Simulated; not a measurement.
# VN2: the cost of one run

Program: an electronic-structure code. Level of theory: DFT PBE, scalar-relativistic, plane waves, PAW. These are calculated values, not measurements.

1 further run of the same task is left out (set aside as unsound or not needed). Runs told in other sessions of the task aren't counted.

## Step 1: The structure to begin with

The structure is tetragonal, space group I4/mcm (No. 140). The conventional cell has a = 4.307 Å, b = 4.307 Å, c = 4.968 Å, α = 90.00°, β = 90.00°, γ = 90.00°. V (site symmetry 422) has 8 N at 2.13 Å in its first shell of neighbours. N (site symmetry m2m) is surrounded by 1 N at 1.38 Å and 4 V at 2.13 Å.

As a file:

```
V N
1.0
    -2.15335    2.15335    2.48424
     2.15335   -2.15335    2.48424
     2.15335    2.15335   -2.48424
V N
2 4
Direct
  0.25000 0.25000 0.00000
  0.75000 0.75000 0.00000
  0.11357 0.61357 0.72715
  0.61357 0.88643 0.50000
  0.88643 0.38643 0.27285
  0.38643 0.11357 0.50000
```

This cell was relaxed beforehand with the same method: volume 7.68 Å³/atom, gap on the mesh none (metal).

## Step 2: The reference cell

The reference gives a free energy of -7362.7232 eV, pressure 0.05 GPa, largest force 0.002 eV/Å and gap on the mesh none (metal). It was computed beforehand with the settings of the runs below.

## Step 3: Next: one atom moved over a plane

Atom 1 (V) is moved by p along (0.707, 0.707, 0.000) and q along (0.000, 0.000, 1.000) (Å), all else fixed; its images in the other cells move with it. Points alike by symmetry are run once.

## Step 4: p = -0.300, q = -0.300

File input.yaml:

```yaml
crystal:
  lattice:
    - [-2.1533489894, 2.1533489894, 2.4842410755]
    - [2.1533489894, -2.1533489894, 2.4842410755]
    - [2.1533489894, 2.1533489894, -2.4842410755]
  atoms:
    - { symbol: V, position: [0.1403630804, 0.1403630804, -0.0985126124] }
    - { symbol: V, position: [0.75, 0.75, 0.0] }
    - { symbol: "N", position: [0.1135731475, 0.6135731475, 0.727146295] }
    - { symbol: "N", position: [0.6135731475, 0.8864268525, 0.5] }
    - { symbol: "N", position: [0.8864268525, 0.3864268525, 0.272853705] }
    - { symbol: "N", position: [0.3864268525, 0.1135731475, 0.5] }
basis:
  ecutwfc: 420
kpoints:
  mp_grid: { grid: [16, 16, 16] }
hamiltonian:
  xc: pbe
scf:
  occupations: { method: gaussian, width: 0.15 }
output:
  forces: true
  stress: true
  eigenvalues: true
```

On the command line:

```bash
$ dft run input.yaml --threads 2 --pin off --max-ram 5120MiB --backend cpu --events-out ev --progress --plain --runs-dir out
```

What time and memory should one allow on 2 threads of Intel Xeon 6975P-C (Granite Rapids), shared host?

About 56 s, with a peak of 2.5 GiB.
